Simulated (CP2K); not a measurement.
# GeH4S3 (SMILES [SH][GeH]([SH])[SH]) at PM3

Aim: the energy difference between two shapes of GeH4S3 at PM3, from 2 runs. 

The results are computed with CP2K 2026.2.

2 further runs of the same task are left out: 1 that didn't finish, 1 set aside as unsound or not needed.

## 1. The molecule

GeH4S3: 8 atoms, total charge 0, spin state singlet. SMILES: `[SH][GeH]([SH])[SH]`. The shape comes from GFN2-xTB, which is rough for such elements, and wasn't checked as a minimum. This is one conformer, not always the lowest.

Bond lengths: S1–Ge2 2.218 Å, Ge2–S3 2.237 Å, Ge2–S4 2.252 Å, S1–H5 1.328 Å, Ge2–H6 1.546 Å, S3–H7 1.329 Å, S4–H8 1.324 Å. Angles: S1–Ge2–S3 109.3°, S1–Ge2–S4 108.5°, S3–Ge2–S4 113.0°, S1–Ge2–H6 110.6°, S3–Ge2–H6 107.3°, S4–Ge2–H6 108.1°, Ge2–S1–H5 93.8°, Ge2–S3–H7 94.2°, Ge2–S4–H8 94.6°.

## 2. Energy and gradient at PM3

File molecule.xyz:

```xyz
8

S     -0.753500     1.875560    -1.301710
Ge     0.038230     0.330200     0.078680
S      2.078010    -0.291380    -0.598470
S     -1.423460    -1.381160     0.152280
H     -2.020630     1.534080    -1.098840
H      0.183720     0.900730     1.507790
H      2.451030    -0.726680     0.600730
H     -0.553400    -2.241350     0.659550
```

File calc.py:

```python
import numpy as np
from ase.io import read
from ase.calculators.cp2k import CP2K

atoms = read("molecule.xyz")
atoms.set_cell([16.5, 16.1, 14.8])
atoms.center()
cp2k_input = """
&FORCE_EVAL
 METHOD Quickstep
 &DFT
  &QS
   METHOD PM3
   EPS_DEFAULT 1.0E-10
   &SE
    &COULOMB
     CUTOFF [angstrom] 50
     RC_RANGE [angstrom] 0
    &END COULOMB
    &EXCHANGE
     CUTOFF [angstrom] 50
     RC_RANGE [angstrom] 0
    &END EXCHANGE
   &END SE
  &END QS
  &POISSON
   PERIODIC NONE
   POISSON_SOLVER ANALYTIC
  &END POISSON
  # SCF settings
  &SCF
   SCF_GUESS ATOMIC
   EPS_SCF 1.0E-07
   MAX_SCF 40
   &OT
    MINIMIZER DIIS
    PRECONDITIONER FULL_SINGLE_INVERSE
   &END OT
   &OUTER_SCF
    EPS_SCF 1.0E-07
    MAX_SCF 5
   &END OUTER_SCF
  &END SCF
  &PRINT
   &MOMENTS
    PERIODIC F
    REFERENCE COM
    MAX_MOMENT 1
   &END MOMENTS
   &MO_CUBES
    NLUMO 5
    NHOMO -1
    WRITE_CUBE F
   &END MO_CUBES
   &HIRSHFELD OFF
   &END HIRSHFELD
  &END PRINT
 &END DFT
 &SUBSYS
 &END SUBSYS
&END FORCE_EVAL
"""
calc = CP2K(command="cp2k.psmp -s", label="gas", inp=cp2k_input, basis_set=None, basis_set_file=None, potential_file=None, pseudo_potential=None, xc=None, cutoff=None, max_scf=None, charge=None, uks=False,
            force_eval_method=None, print_level="LOW", poisson_solver=None, stress_tensor=False)
atoms.calc = calc
e = atoms.get_potential_energy()
f = atoms.get_forces()
print(f"energy = {e:.6f} eV")
print("forces (eV/angstrom):")
for s, v in zip(atoms.get_chemical_symbols(), f):
    print(f"{s:2s} {v[0]:10.5f} {v[1]:10.5f} {v[2]:10.5f}")
```

Run with:

```bash
$ OMP_NUM_THREADS=1 python calc.py
```

Output:

```text
energy = -708.495218 eV
forces (eV/angstrom):
S    -0.43440    0.33519   -0.27737
Ge    0.19632    0.31427    0.81902
S     0.47920   -0.24625    0.11827
S    -0.11356   -0.46711    0.11707
H     0.06062    0.16928   -0.16289
H    -0.04817   -0.15730   -0.33629
H     0.11187    0.09560   -0.23361
H    -0.25189   -0.04369   -0.04420
```

gas.out:

```text
CP2K| version string:                                       CP2K version 2026.2
 CP2K| Input file name                                                   gas.inp

 GLOBAL| Basis set file name                                           BASIS_SET
 GLOBAL| Potential file name                                           POTENTIAL
 GLOBAL| Coordinate file name                                      __STD_INPUT__
 GLOBAL| Method name                                                        CP2K
 GLOBAL| Project name                                                        gas
 GLOBAL| Run type                                                   ENERGY_FORCE
 GLOBAL| FFT library                                                       FFTW3
 GLOBAL| Diagonalization library                                       ScaLAPACK
 GLOBAL| Global print level                                                  LOW
 GLOBAL| Total number of message passing processes                             1
 GLOBAL| Number of threads for this process                                    1
 GLOBAL| CPU model name                          AMD EPYC 7R43 64-Core Processor

 GENERATE|  Preliminary Number of Bonds generated:                             0
 GENERATE|  Achieved consistency in connectivity generation.

 *** WARNING in qs_kind_types.F:2264 :: Information provided in the input ***
 *** file regarding BASIS for KIND <S> will be ignored!                   ***

 *** WARNING in qs_kind_types.F:2264 :: Information provided in the input ***
 *** file regarding BASIS for KIND <Ge> will be ignored!                  ***

 *** WARNING in qs_kind_types.F:2264 :: Information provided in the input ***
 *** file regarding BASIS for KIND <H> will be ignored!                   ***

                                   2008 - 2015

 SEMIEMPIRICAL|                             Coulomb Integral cutoff/taper values
 SEMIEMPIRICAL| Cutoff [a.u.]                                             94.486
 SEMIEMPIRICAL| Taper  [a.u.]                                             94.486
 SEMIEMPIRICAL| Range  [a.u.]                                              0.000

 SEMIEMPIRICAL|                            Exchange Integral cutoff/taper values
 SEMIEMPIRICAL| Cutoff [a.u.]                                             94.486
 SEMIEMPIRICAL| Taper  [a.u.]                                             94.486
 SEMIEMPIRICAL| Range  [a.u.]                                              0.000

 TOTAL NUMBERS AND MAXIMUM NUMBERS

  Total number of            - Atomic kinds:                                   3
                             - Atoms:                                          8
                             - Shell sets:                                    12
                             - Shells:                                        12
                             - Primitive Cartesian functions:                 72
                             - Cartesian basis functions:                     20
                             - Spherical basis functions:                     20

  Maximum angular momentum of the orbital basis functions:                     1

 SCF PARAMETERS         Density guess:                                    ATOMIC
                        --------------------------------------------------------
                        max_scf:                                              40
                        max_scf_history:                                       0
                        max_diis:                                              4
                        --------------------------------------------------------
                        eps_scf:                                        1.00E-07
                        eps_scf_history:                                0.00E+00
                        eps_diis:                                       0.00E+00
                        eps_eigval:                                     1.00E-05
                        --------------------------------------------------------
                        level_shift [a.u.]:                             0.000000
                        --------------------------------------------------------
                        Outer loop SCF in use
                        No variables optimised in outer loop
                        eps_scf                                         1.00E-07
                        max_scf                                                5
                        No outer loop optimization
                        step_size                                       5.00E-01

 Extrapolation method: initial_guess

 Number of electrons:                                                         26
 Number of occupied orbitals:                                                 13
 Number of molecular orbitals:                                                13

 Number of orbital functions:                                                 20
 Number of independent orbital functions:                                     20

 SCF WAVEFUNCTION OPTIMIZATION

  ----------------------------------- OT ---------------------------------------
  Minimizer      : DIIS                : direct inversion
                                         in the iterative subspace
                                         using   7 DIIS vectors
                                         safer DIIS on
  Preconditioner : FULL_SINGLE_INVERSE : inversion of
                                         H + eS - 2*(Sc)(c^T*H*c+const)(Sc)^T
  Precond_solver : DEFAULT
  stepsize       :    0.08000000                  energy_gap     :    0.08000000
  eps_taylor     :   0.10000E-15                  max_taylor     :             4
  ----------------------------------- OT ---------------------------------------

  Step     Update method      Time    Convergence         Total energy    Change
  ------------------------------------------------------------------------------
     1 OT DIIS     0.80E-01    0.0     0.32753823       -22.8428578834 -2.28E+01
     2 OT DIIS     0.80E-01    0.0     0.12030884       -24.2445481802 -1.40E+00
     3 OT DIIS     0.80E-01    0.0     0.09691813       -24.5018247005 -2.57E-01
     4 OT DIIS     0.80E-01    0.0     0.08952475       -24.7205327654 -2.19E-01
     5 OT DIIS     0.80E-01    0.0     0.08327552       -24.9940384042 -2.74E-01
     6 OT DIIS     0.80E-01    0.0     0.07926793       -25.2290298152 -2.35E-01
     7 OT DIIS     0.80E-01    0.0     0.07531898       -25.4487276162 -2.20E-01
     8 OT DIIS     0.80E-01    0.0     0.06949904       -25.5440388849 -9.53E-02
     9 OT DIIS     0.80E-01    0.0     0.08762622       -25.5553294485 -1.13E-02
    10 OT SD       0.80E-01    0.0     0.08864714       -25.5620471354 -6.72E-03
    11 OT DIIS     0.80E-01    0.0     0.06689912       -25.6934925909 -1.31E-01
    12 OT DIIS     0.80E-01    0.0     0.05666020       -25.6847476405  8.74E-03
    13 OT DIIS     0.80E-01    0.0     0.04233923       -25.7633984685 -7.87E-02
    14 OT DIIS     0.80E-01    0.0     0.05521844       -25.7354702494  2.79E-02
    15 OT DIIS     0.80E-01    0.0     0.03132726       -25.8609603985 -1.25E-01
    16 OT DIIS     0.80E-01    0.0     0.02660990       -25.8849730780 -2.40E-02
[... 16 lines of this table left out ...]
    33 OT DIIS     0.80E-01    0.0     0.00148632       -26.0332482016 -1.06E-04
    34 OT DIIS     0.80E-01    0.0     0.00133859       -26.0335119516 -2.64E-04
    35 OT DIIS     0.80E-01    0.0     0.00123390       -26.0337065473 -1.95E-04
    36 OT DIIS     0.80E-01    0.0     0.00109961       -26.0340066643 -3.00E-04
    37 OT DIIS     0.80E-01    0.0     0.00100783       -26.0342535061 -2.47E-04
    38 OT DIIS     0.80E-01    0.0     0.00096420       -26.0343782048 -1.25E-04
    39 OT DIIS     0.80E-01    0.0     0.00091897       -26.0345179439 -1.40E-04
    40 OT DIIS     0.80E-01    0.0     0.00086754       -26.0346845955 -1.67E-04

  Leaving inner SCF loop after reaching    40 steps.

  Core-core repulsion energy [eV]:                           1179.81816962175276
  Core Hamiltonian energy [eV]:                             -1069.70182227547980
  Two-electron integral energy [eV]:                        -1637.11228691654014
  Electronic energy [eV]:                                   -1888.25796573374987

  Total energy [eV]:                                         -708.43979611199700

  Atomic reference energy [eV]:                               708.22674452230797
  Heat of formation [kcal/mol]:                                -4.91308676394901

  outer SCF iter =    1 RMS gradient =   0.87E-03 energy =        -26.0346845955

  ----------------------------------- OT ---------------------------------------
  Minimizer      : DIIS                : direct inversion
                                         in the iterative subspace
                                         using   7 DIIS vectors
                                         safer DIIS on
  Preconditioner : FULL_SINGLE_INVERSE : inversion of
                                         H + eS - 2*(Sc)(c^T*H*c+const)(Sc)^T
  Precond_solver : DEFAULT
  stepsize       :    0.08000000                  energy_gap     :    0.08000000
  eps_taylor     :   0.10000E-15                  max_taylor     :             4
  ----------------------------------- OT ---------------------------------------

  Step     Update method      Time    Convergence         Total energy    Change
  ------------------------------------------------------------------------------
     1 OT DIIS     0.80E-01    0.0     0.00586883       -26.0349379387 -2.53E-04
     2 OT DIIS     0.80E-01    0.0     0.00438154       -26.0355563674 -6.18E-04
     3 OT DIIS     0.80E-01    0.0     0.00232892       -26.0363145550 -7.58E-04
     4 OT DIIS     0.80E-01    0.0     0.00103005       -26.0366134832 -2.99E-04
     5 OT DIIS     0.80E-01    0.0     0.00065862       -26.0366726450 -5.92E-05
     6 OT DIIS     0.80E-01    0.0     0.00033899       -26.0367082291 -3.56E-05
     7 OT DIIS     0.80E-01    0.0     0.00021281       -26.0367159267 -7.70E-06
     8 OT DIIS     0.80E-01    0.0     0.00011192       -26.0367199347 -4.01E-06
     9 OT DIIS     0.80E-01    0.0     0.00007412       -26.0367207203 -7.86E-07
    10 OT DIIS     0.80E-01    0.0     0.00003712       -26.0367211680 -4.48E-07
    11 OT DIIS     0.80E-01    0.0     0.00002573       -26.0367212476 -7.96E-08
    12 OT DIIS     0.80E-01    0.0     0.00001637       -26.0367212886 -4.10E-08
    13 OT DIIS     0.80E-01    0.0     0.00000668       -26.0367213108 -2.21E-08
    14 OT DIIS     0.80E-01    0.0     0.00000541       -26.0367213123 -1.52E-09
    15 OT DIIS     0.80E-01    0.0     0.00000303       -26.0367213144 -2.07E-09
    16 OT DIIS     0.80E-01    0.0     0.00000223       -26.0367213148 -4.42E-10
    17 OT DIIS     0.80E-01    0.0     0.00000172       -26.0367213150 -2.13E-10
    18 OT DIIS     0.80E-01    0.0     0.00000104       -26.0367213152 -2.06E-10
    19 OT DIIS     0.80E-01    0.0     0.00000084       -26.0367213153 -4.32E-11
    20 OT DIIS     0.80E-01    0.0     0.00000063       -26.0367213153 -3.73E-11
    21 OT DIIS     0.80E-01    0.0     0.00000035       -26.0367213154 -3.60E-11
    22 OT DIIS     0.80E-01    0.0     0.00000023       -26.0367213154 -9.15E-12
    23 OT DIIS     0.80E-01    0.0     0.00000017       -26.0367213154 -2.73E-12
    24 OT DIIS     0.80E-01    0.0     0.00000011       -26.0367213154 -2.06E-12
    25 OT DIIS     0.80E-01    0.0     0.00000008       -26.0367213154 -6.08E-13

  *** SCF run converged in    25 steps ***

  Core-core repulsion energy [eV]:                           1179.81816962175276
  Core Hamiltonian energy [eV]:                             -1069.06914637006912
  Two-electron integral energy [eV]:                        -1638.48848266073287
  Electronic energy [eV]:                                   -1888.31338770043544

  Total energy [eV]:                                         -708.49521807868268

  Atomic reference energy [eV]:                               708.22674452230797
  Heat of formation [kcal/mol]:                                -6.19114777890268

  outer SCF iter =    2 RMS gradient =   0.75E-07 energy =        -26.0367213154
  outer SCF loop converged in   2 iterations or   65 steps

 SE_DIPOLE| Dipole type                                             non-periodic
 SE_DIPOLE| Moment [a.u.]          -0.10237297       0.34477145      -1.02878490
 SE_DIPOLE| Moment [Debye]         -0.26020610       0.87632154      -2.61491015
 SE_DIPOLE| Derivative [a.u.]       0.00000000       0.00000000       0.00000000

 *** WARNING in qs_scf_post_se.F:140 :: Printing of MO cube files not ***
 *** implemented for Semi-Empirical method.                           ***

 ENERGY| Total FORCE_EVAL ( QS ) energy [hartree]            -26.036721315369100

 -------------------------------------------------------------------------------
 -                                                                             -
 -                                T I M I N G                                  -
 -                                                                             -
 -------------------------------------------------------------------------------
 SUBROUTINE                       CALLS  ASD         SELF TIME        TOTAL TIME
                                MAXIMUM       AVERAGE  MAXIMUM  AVERAGE  MAXIMUM
 CP2K                                 1  1.0    0.038    0.038    0.868    0.868
 qs_forces                            1  2.0    0.000    0.000    0.811    0.811
 qs_energies                          1  3.0    0.000    0.000    0.809    0.809
 scf_env_do_scf                       1  4.0    0.000    0.000    0.805    0.805
 scf_env_do_scf_inner_loop           65  5.0    0.004    0.004    0.790    0.790
 qs_scf_new_mos                      65  6.0    0.000    0.000    0.730    0.730
 qs_scf_loop_do_ot                   65  7.0    0.000    0.000    0.730    0.730
 ot_scf_mini                         65  8.0    0.001    0.001    0.698    0.698
 dbcsr_multiply_generic            1411 11.2    0.034    0.034    0.628    0.628
 ot_mini                             65  9.0    0.000    0.000    0.490    0.490
 qs_ot_get_derivative                65 10.0    0.000    0.000    0.416    0.416
 make_m2s                          2822 12.2    0.019    0.019    0.294    0.294
 qs_ot_get_derivative_diag           39 11.0    0.001    0.001    0.182    0.182
 make_images                       2822 13.2    0.050    0.050    0.174    0.174
 multiply_cannon                   1411 12.2    0.099    0.099    0.163    0.163
 -------------------------------------------------------------------------------

 -------------------------------------------------------------------------------
```

It took 2.6 s on 1 thread of AMD EPYC 7R43 (Zen 3), shared host; peak memory 0.18 GiB.

[end of part 1 of 2]
